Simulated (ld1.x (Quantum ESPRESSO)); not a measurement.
# A TM potential for protactinium, from input to tests, part 2 of 2

Do these settings give a usable potential? It is generated, then checked for transferability, scattering, ghosts and hardness.

ld1.x (Quantum ESPRESSO) 7.5; PBE, scalar-relativistic. The steps go on from the part before.

## (3) Testing the new file in other configurations

Input file Pa.test.in:

```
 &input
   title='Pa', zed=91., rel=1, dft='PBE', iswitch=2,
   config='[Rn] 5f2 6d1 7s0.5 7p0'
 /
 &test
   file_pseudo='Pa.UPF', nconf=8,
   configts(1)='5f2 6s2 6p6 6d1 7s0.5 7p0',
   configts(2)='5f2 6s2 6p6 6d1 7s2 7p0',
   configts(3)='5f2 6s2 6p6 6d1 7s1 7p0',
   configts(4)='5f2 6s2 6p6 6d1 7s0 7p0',
   configts(5)='5f3 6s2 6p6 6d0 7s1 7p0',
   configts(6)='5f2 6s2 6p6 6d2 7s1 7p0',
   configts(7)='5f2 6s2 6p6 6d1.5 7s1.5 7p0',
   configts(8)='5f1 6s2 6p6 6d1 7s2 7p0'
 /
```

The run is started by

```bash
$ ld1.x < Pa.test.in > Pa.test.out
```

Pa.test.out, the pseudopotential blocks, each with the warnings that came before it:

```text
     Warning: n=3, l=1 expected 1 nodes, found 0
     ---------------------- Testing the pseudopotential ----------------------

     Pa
     scalar relativistic calculation

     atomic number is 91.00   valence charge is 13.00
     dft =PBE   lsd =0 sic =0 latt =0  beta=0.20 tr2=1.0E-14
     mesh =1291 r(mesh) = 100.90107 xmin = -7.00 dx = 0.01250

     n l     nl             e AE (Ry)        e PS (Ry)    De AE-PS (Ry)
     4 3     5F   1( 2.00)       -0.85004       -0.85004       -0.00000
     1 0     6S   1( 2.00)       -4.04110       -4.04110       -0.00000
     2 1     6P   1( 6.00)       -2.32851       -2.32851        0.00000
     3 2     6D   1( 1.00)       -0.79541       -0.79541        0.00000
     2 0     7S   1( 0.50)       -0.86787       -0.96066        0.09279  !
     3 1     7P   1( 0.00)       -0.55720       -0.55720        0.00000

     eps = 8.7E-15  iter = 10

     Etot =  -54410.964348 Ry,  -27205.482174 Ha, -740298.883442 eV
     Etotps =   -91.748165 Ry,     -45.874082 Ha,   -1248.297373 eV

     Ekin =      32.816395 Ry,      16.408197 Ha,     446.489799 eV
     Encl =    -157.333141 Ry,     -78.666570 Ha,   -2140.626430 eV
     Ehrt =      63.630944 Ry,      31.815472 Ha,     865.743103 eV
     Ecxc =     -17.491939 Ry,      -8.745969 Ha,    -237.989949 eV
     (Ecc =      -5.286862 Ry,      -2.643431 Ha,     -71.931416 eV)
     Epseu=     -13.370425 Ry,      -6.685212 Ha,    -181.913896 eV

     ---------------------- End of pseudopotential test ----------------------

     ---------------------- Testing the pseudopotential ----------------------

     Pa
     scalar relativistic calculation

     atomic number is 91.00   valence charge is 13.00
     dft =PBE   lsd =0 sic =0 latt =0  beta=0.20 tr2=1.0E-14
     mesh =1291 r(mesh) = 100.90107 xmin = -7.00 dx = 0.01250

     n l     nl             e AE (Ry)        e PS (Ry)    De AE-PS (Ry)
     4 3     5F   1( 2.00)       -0.17264       -0.11322       -0.05942  !
     1 0     6S   1( 2.00)       -3.35697       -3.29454       -0.06243  !
     2 1     6P   1( 6.00)       -1.64627       -1.59479       -0.05148  !
     3 2     6D   1( 1.00)       -0.17386       -0.14020       -0.03366  !
     2 0     7S   1( 2.00)       -0.30586       -0.33776        0.03190  !
     3 1     7P   1( 0.00)       -0.08557       -0.08557        0.00000

     eps = 6.6E-15  iter = 18

     Etot =  -54411.832581 Ry,  -27205.916291 Ha, -740310.696359 eV
     Etotps =   -92.705655 Ry,     -46.352828 Ha,   -1261.324699 eV
     dEtot_ae =      -0.868233 Ry
     dEtot_ps =      -0.957491 Ry,   Delta E=       0.089257 Ry

     Ekin =      32.505580 Ry,      16.252790 Ha,     442.260948 eV
     Encl =    -166.812991 Ry,     -83.406496 Ha,   -2269.606367 eV
     Ehrt =      72.548585 Ry,      36.274292 Ha,     987.073784 eV
     Ecxc =     -18.045970 Ry,      -9.022985 Ha,    -245.527925 eV
     (Ecc =      -5.286862 Ry,      -2.643431 Ha,     -71.931416 eV)
     Epseu=     -12.900860 Ry,      -6.450430 Ha,    -175.525139 eV

     ---------------------- End of pseudopotential test ----------------------

     ---------------------- Testing the pseudopotential ----------------------

     Pa
     scalar relativistic calculation

     atomic number is 91.00   valence charge is 13.00
     dft =PBE   lsd =0 sic =0 latt =0  beta=0.20 tr2=1.0E-14
     mesh =1291 r(mesh) = 100.90107 xmin = -7.00 dx = 0.01250

     n l     nl             e AE (Ry)        e PS (Ry)    De AE-PS (Ry)
     4 3     5F   1( 2.00)       -0.60702       -0.58259       -0.02443  !
     1 0     6S   1( 2.00)       -3.79527       -3.76983       -0.02544  !
     2 1     6P   1( 6.00)       -2.08426       -2.06356       -0.02069  !
     3 2     6D   1( 1.00)       -0.57425       -0.56018       -0.01407  !
     2 0     7S   1( 1.00)       -0.67047       -0.73889        0.06842  !
     3 1     7P   1( 0.00)       -0.38894       -0.38894        0.00000

     eps = 7.3E-15  iter = 12

     Etot =  -54411.348346 Ry,  -27205.674173 Ha, -740304.108003 eV
     Etotps =   -92.172504 Ry,     -46.086252 Ha,   -1254.070806 eV
     dEtot_ae =      -0.383998 Ry
     dEtot_ps =      -0.424339 Ry,   Delta E=       0.040341 Ry

     Ekin =      32.746471 Ry,      16.373236 Ha,     445.538437 eV
     Encl =    -160.774821 Ry,     -80.387411 Ha,   -2187.452878 eV
     Ehrt =      66.745316 Ry,      33.372658 Ha,     908.116283 eV
     Ecxc =     -17.694262 Ry,      -8.847131 Ha,    -240.742698 eV
     (Ecc =      -5.286862 Ry,      -2.643431 Ha,     -71.931416 eV)
     Epseu=     -13.195208 Ry,      -6.597604 Ha,    -179.529949 eV

     ---------------------- End of pseudopotential test ----------------------

     ---------------------- Testing the pseudopotential ----------------------

     Pa
     scalar relativistic calculation

     atomic number is 91.00   valence charge is 13.00
     dft =PBE   lsd =0 sic =0 latt =0  beta=0.20 tr2=1.0E-14
     mesh =1291 r(mesh) = 100.90107 xmin = -7.00 dx = 0.01250

     n l     nl             e AE (Ry)        e PS (Ry)    De AE-PS (Ry)
     4 3     5F   1( 2.00)       -1.10799       -1.13715        0.02916  !
     1 0     6S   1( 2.00)       -4.30228       -4.33239        0.03011  !
     2 1     6P   1( 6.00)       -2.58686       -2.61100        0.02414  !
     3 2     6D   1( 1.00)       -1.02887       -1.04510        0.01623  !
     2 0     7S   1( 0.00)       -1.07505       -1.19545        0.12040  !
     3 1     7P   1( 0.00)       -0.73429       -0.73429        0.00000

     eps = 7.8E-15  iter = 13

     Etot =  -54410.479229 Ry,  -27205.239614 Ha, -740292.283059 eV
     Etotps =   -91.209692 Ry,     -45.604846 Ha,   -1240.971080 eV
     dEtot_ae =       0.485119 Ry
     dEtot_ps =       0.538473 Ry,   Delta E=      -0.053353 Ry

     Ekin =      32.848574 Ry,      16.424287 Ha,     446.927614 eV
     Encl =    -153.642158 Ry,     -76.821079 Ha,   -2090.408054 eV
     Ehrt =      60.424360 Ry,      30.212180 Ha,     822.115293 eV
     Ecxc =     -17.275236 Ry,      -8.637618 Ha,    -235.041566 eV
     (Ecc =      -5.286862 Ry,      -2.643431 Ha,     -71.931416 eV)
     Epseu=     -13.565231 Ry,      -6.782615 Ha,    -184.564367 eV

     ---------------------- End of pseudopotential test ----------------------

     ---------------------- Testing the pseudopotential ----------------------

     Pa
     scalar relativistic calculation

     atomic number is 91.00   valence charge is 13.00
     dft =PBE   lsd =0 sic =0 latt =0  beta=0.20 tr2=1.0E-14
     mesh =1291 r(mesh) = 100.90107 xmin = -7.00 dx = 0.01250

     n l     nl             e AE (Ry)        e PS (Ry)    De AE-PS (Ry)
     4 3     5F   1( 3.00)       -0.42301       -0.40890       -0.01410  !
     1 0     6S   1( 2.00)       -3.60928       -3.58524       -0.02404  !
     2 1     6P   1( 6.00)       -1.94095       -1.92772       -0.01324  !
     3 2     6D   1( 0.00)       -0.50770       -0.50106       -0.00664  !
     2 0     7S   1( 1.00)       -0.63026       -0.68389        0.05362  !
     3 1     7P   1( 0.00)       -0.36827       -0.36827        0.00000

     eps = 1.0E-15  iter = 15

     Etot =  -54411.322640 Ry,  -27205.661320 Ha, -740303.758251 eV
     Etotps =   -92.135000 Ry,     -46.067500 Ha,   -1253.560539 eV
     dEtot_ae =      -0.358292 Ry
     dEtot_ps =      -0.386836 Ry,   Delta E=       0.028544 Ry

     Ekin =      38.000292 Ry,      19.000146 Ha,     517.020312 eV
     Encl =    -163.007306 Ry,     -81.503653 Ha,   -2217.827387 eV
     Ehrt =      68.491760 Ry,      34.245880 Ha,     931.877866 eV
     Ecxc =     -18.028147 Ry,      -9.014073 Ha,    -245.285429 eV
     (Ecc =      -5.286862 Ry,      -2.643431 Ha,     -71.931416 eV)
     Epseu=     -17.591599 Ry,      -8.795800 Ha,    -239.345902 eV

     ---------------------- End of pseudopotential test ----------------------

     ---------------------- Testing the pseudopotential ----------------------

     Pa
     scalar relativistic calculation

     atomic number is 91.00   valence charge is 13.00
     dft =PBE   lsd =0 sic =0 latt =0  beta=0.20 tr2=1.0E-14
     mesh =1291 r(mesh) = 100.90107 xmin = -7.00 dx = 0.01250

     n l     nl             e AE (Ry)        e PS (Ry)    De AE-PS (Ry)
     4 3     5F   1( 2.00)       -0.11614       -0.09723       -0.01892  !
     1 0     6S   1( 2.00)       -3.29509       -3.27675       -0.01833  !
     2 1     6P   1( 6.00)       -1.59031       -1.57212       -0.01819  !
     3 2     6D   1( 2.00)       -0.14096       -0.12604       -0.01492  !
     2 0     7S   1( 1.00)       -0.28225       -0.32883        0.04658  !
     3 1     7P   1( 0.00)       -0.07635       -0.07635        0.00000

     eps = 8.4E-15  iter = 21

     Etot =  -54411.695862 Ry,  -27205.847931 Ha, -740308.836199 eV
     Etotps =   -92.505384 Ry,     -46.252692 Ha,   -1258.599870 eV
     dEtot_ae =      -0.731514 Ry
     dEtot_ps =      -0.757220 Ry,   Delta E=       0.025705 Ry

     Ekin =      32.861234 Ry,      16.430617 Ha,     447.099868 eV
     Encl =    -167.330253 Ry,     -83.665126 Ha,   -2276.644072 eV
     Ehrt =      72.816756 Ry,      36.408378 Ha,     990.722434 eV
     Ecxc =     -18.065901 Ry,      -9.032951 Ha,    -245.799110 eV
     (Ecc =      -5.286862 Ry,      -2.643431 Ha,     -71.931416 eV)
     Epseu=     -12.787220 Ry,      -6.393610 Ha,    -173.978989 eV

     ---------------------- End of pseudopotential test ----------------------

     ---------------------- Testing the pseudopotential ----------------------

     Pa
     scalar relativistic calculation

     atomic number is 91.00   valence charge is 13.00
     dft =PBE   lsd =0 sic =0 latt =0  beta=0.20 tr2=1.0E-14
     mesh =1291 r(mesh) = 100.90107 xmin = -7.00 dx = 0.01250

     n l     nl             e AE (Ry)        e PS (Ry)    De AE-PS (Ry)
     4 3     5F   1( 2.00)       -0.14272       -0.10424       -0.03848  !
     1 0     6S   1( 2.00)       -3.32429       -3.28460       -0.03969  !
     2 1     6P   1( 6.00)       -1.61674       -1.58245       -0.03429  !
     3 2     6D   1( 1.50)       -0.15634       -0.13240       -0.02394  !
     2 0     7S   1( 1.50)       -0.29334       -0.33272        0.03938  !
     3 1     7P   1( 0.00)       -0.08047       -0.08047        0.00000

     eps = 6.5E-15  iter = 19

     Etot =  -54411.765382 Ry,  -27205.882691 Ha, -740309.782067 eV
     Etotps =   -92.606174 Ry,     -46.303087 Ha,   -1259.971186 eV
     dEtot_ae =      -0.801034 Ry
     dEtot_ps =      -0.858009 Ry,   Delta E=       0.056975 Ry

     Ekin =      32.684033 Ry,      16.342017 Ha,     444.688924 eV
     Encl =    -167.087625 Ry,     -83.543812 Ha,   -2273.342947 eV
     Ehrt =      72.694471 Ry,      36.347236 Ha,     989.058668 eV
     Ecxc =     -18.056694 Ry,      -9.028347 Ha,    -245.673831 eV
     (Ecc =      -5.286862 Ry,      -2.643431 Ha,     -71.931416 eV)
     Epseu=     -12.840360 Ry,      -6.420180 Ha,    -174.702000 eV

     ---------------------- End of pseudopotential test ----------------------

     Warning: n=1, l=0 expected 0 nodes, found 1
     ---------------------- Testing the pseudopotential ----------------------

     Pa
     scalar relativistic calculation

     atomic number is 91.00   valence charge is 13.00
     dft =PBE   lsd =0 sic =0 latt =0  beta=0.20 tr2=1.0E-14
     mesh =1291 r(mesh) = 100.90107 xmin = -7.00 dx = 0.01250

     n l     nl             e AE (Ry)        e PS (Ry)    De AE-PS (Ry)
     4 3     5F   1( 1.00)       -0.92804       -0.82232       -0.10572  !
     1 0     6S   1( 2.00)       -4.10906       -4.01523       -0.09383  !
     2 1     6P   1( 6.00)       -2.33686       -2.25764       -0.07922  !
     3 2     6D   1( 1.00)       -0.71225       -0.65907       -0.05318  !
     2 0     7S   1( 2.00)       -0.75708       -0.82463        0.06756  !
     3 1     7P   1( 0.00)       -0.43811       -0.43811        0.00000

     eps = 6.3E-15  iter = 18

     Etot =  -54411.294897 Ry,  -27205.647449 Ha, -740303.380798 eV
     Etotps =   -92.252941 Ry,     -46.126471 Ha,   -1255.165210 eV
     dEtot_ae =      -0.330550 Ry
     dEtot_ps =      -0.504777 Ry,   Delta E=       0.174227 Ry

     Ekin =      25.742515 Ry,      12.871258 Ha,     350.244764 eV
     Encl =    -157.473847 Ry,     -78.736923 Ha,   -2142.540833 eV
     Ehrt =      64.419827 Ry,      32.209913 Ha,     876.476395 eV
     Ecxc =     -17.276794 Ry,      -8.638397 Ha,    -235.062755 eV
     (Ecc =      -5.286862 Ry,      -2.643431 Ha,     -71.931416 eV)
     Epseu=      -7.664643 Ry,      -3.832322 Ha,    -104.282781 eV

     ---------------------- End of pseudopotential test ----------------------
```

Energies count from the reference configuration 5f2 6s2 6p6 6d1 7s0.5 7p0; the error is all-electron less pseudo. A star marks tests that logged a warning.

```csv
valence configuration,charge,ΔE all-electron (eV),error AE − PS (meV)
5f2 6s2 6p6 6d1 7s2 7p0,0,-11.813,+1214
5f2 6s2 6p6 6d1 7s1 7p0,+1,-5.225,+549
5f2 6s2 6p6 6d1 7s0 7p0,+2,6.600,-726
5f3 6s2 6p6 6d0 7s1 7p0,+1,-4.875,+388
5f2 6s2 6p6 6d2 7s1 7p0,0,-9.953,+350
5f2 6s2 6p6 6d1.5 7s1.5 7p0,0,-10.899,+775
5f1 6s2 6p6 6d1 7s2 7p0 *,+1,-4.497,+2370
```

## (4) Does it scatter like the atom?

Taken from the files of the generation run. The phase is arctan(r·u′/u) with u = r·R, unwrapped, with energies in Ry. A pole is an energy at which the radial function vanishes at the test radius. The pseudo phase is shifted by a multiple of π to meet the all-electron one at the reference energy. Levels narrower than the energy grid can be missing from the poles. n/a: a narrow level or a reset projector energy made the automatic matching unsafe. The last column is the largest difference on the grid between −1 and +1 Ry.

| channel | radius (bohr) | reference (Ry) | poles AE | poles PS | window around the reference with phases within 0.05 rad (Ry) | largest difference near zero (rad) |
| --- | --- | --- | --- | --- | --- | --- |
| s | 4.57 | -4.04 | -0.47, 2.44 | -0.69, 1.57, 4.77 | below -1.3 | 1.925 |
| p | 4.57 | -2.33 | 0.27, 3.48 | 0.20, 3.00 | n/a | n/a |
| d | 4.57 | -0.80 | -0.66, 1.54 | -0.66, 1.50, 4.64 | below 2.5 | 0.024 |
| f | 4.57 | -0.85 | -0.84, 0.91, 3.56 | -0.84, 0.92, 3.71 | below 1.8 | 0.002 |

Phases (rad) along the scan:

```csv
E (Ry),s AE,s PS,p AE,p PS
-6.00,1.474,1.474,1.475,1.475
-5.48,1.468,1.468,1.469,1.469
-4.96,1.462,1.462,1.463,1.463
-4.44,1.453,1.453,1.455,1.455
-3.92,1.444,1.444,1.446,1.446
-3.40,1.431,1.431,1.433,1.433
-2.88,1.412,1.412,1.415,1.415
-2.36,1.382,1.382,1.295,1.295
-1.84,1.325,1.323,-1.781,-1.781
-1.32,1.127,1.079,-1.870,-1.871
-0.80,-1.254,-1.481,-2.262,-2.287
-0.28,-1.644,-1.765,-4.395,-4.436
0.24,-1.825,-2.402,-4.703,-4.725
0.76,-2.739,-4.443,-4.826,-4.864
1.28,-4.436,-4.659,-5.027,-5.259
1.80,-4.626,-4.749,-6.843,-7.485
2.32,-4.699,-4.846,-7.665,-7.754
2.84,-4.752,-5.214,-7.786,-7.835
3.36,-4.811,-7.531,-7.843,-7.891
3.88,-4.933,-7.756,-7.887,-7.959
4.40,-5.944,-7.823,-7.936,-8.147
4.92,-7.603,-7.865,-8.027,-10.393
```

## (5) Plane-wave convergence, by spherical Bessel functions

A separate test, outside the generator: the pseudo-atom's Hamiltonian at the reference potential is diagonalised in spherical Bessel functions j_l(qr) that vanish at 20 bohr, with q² up to the cutoff.

All-electron valence levels (Ry): 6s -4.0411, 7s -0.8679, 6d -0.7954, 5f -0.8500, 6p -2.3285, 7p -0.5572. The lowest levels of each channel (Ry) by cutoff; the last column sums, over occupied levels, occupation times the distance from the level at 400 Ry. A positive value at high cutoff is not a bound level.

```csv
cutoff (Ry),s #1,s #2,d #1,f #1,p #1,p #2,Σ f·Δε (mRy)
8,-3.9676,-0.9521,-0.7933,-0.2277,-2.3074,-0.5620,1524.4
12,-4.0232,-0.9545,-0.7954,-0.2363,-2.3117,-0.5636,1367.5
18,-4.0362,-0.9598,-0.7954,-0.2473,-2.3260,-0.5650,1230.9
25,-4.0378,-0.9602,-0.7954,-0.2729,-2.3278,-0.5656,1165.2
35,-4.0409,-0.9605,-0.7954,-0.4419,-2.3284,-0.5657,817.6
45,-4.0410,-0.9606,-0.7954,-0.6862,-2.3285,-0.5657,328.0
55,-4.0411,-0.9607,-0.7954,-0.7965,-2.3285,-0.5657,107.2
70,-4.0411,-0.9607,-0.7954,-0.8447,-2.3285,-0.5657,10.6
80,-4.0411,-0.9607,-0.7954,-0.8493,-2.3285,-0.5657,1.4
90,-4.0411,-0.9607,-0.7954,-0.8499,-2.3285,-0.5657,0.3
110,-4.0411,-0.9607,-0.7954,-0.8500,-2.3285,-0.5657,0.1
400,-4.0411,-0.9607,-0.7954,-0.8500,-2.3285,-0.5657,0.0
```

The sum stays within 10 mRy from 80 Ry and within 1 mRy from 90 Ry. The sum leaves out empty levels, which can need more. Ghost test: no level below the all-electron spectrum of its channel (s, d, f, p tested).

## (6) Outcome

What follows sums up all 2 parts.

| quantity | value |
| --- | --- |
| cutoffs for 10 and 1 mRy, occupied levels | 80 Ry and 90 Ry |
| bound ghosts | none found |
| largest miss of a reference level | 1262 meV (7s) |
| largest test error (AE − PS) | +2370 meV, for 5f1 6s2 6p6 6d1 7s2 7p0 (one of 2 tests with a warning) |
| largest phase difference near zero energy, channels read | 1.925 rad |

What this shows: Already in the reference configuration the 7s level is off by 1262 meV; it has no partial wave or projector of its own. The worst unpolarised test, 5f1 6s2 6p6 6d1 7s2 7p0, is off by 2370 meV on 4.5 eV; by total energies transferability rates as poor. By its cutoff, 80 Ry for the looser tolerance, it is hard. The slowest occupied level is 5f: taken alone it needs 80 Ry to come within 1 mRy, against 35 Ry for 6s. No bound ghost shows below the valence levels. Of the channels read, s scatters worst near zero energy, by up to 1.93 rad. The pseudo curves have a pole with no partner nearby in the atom's: s at 1.57 Ry. These are tests on the free atom; a crystal test is still owed.

Time and hardware: the calculation behind this took 2.2 s of wall time on one thread (processor not recorded).
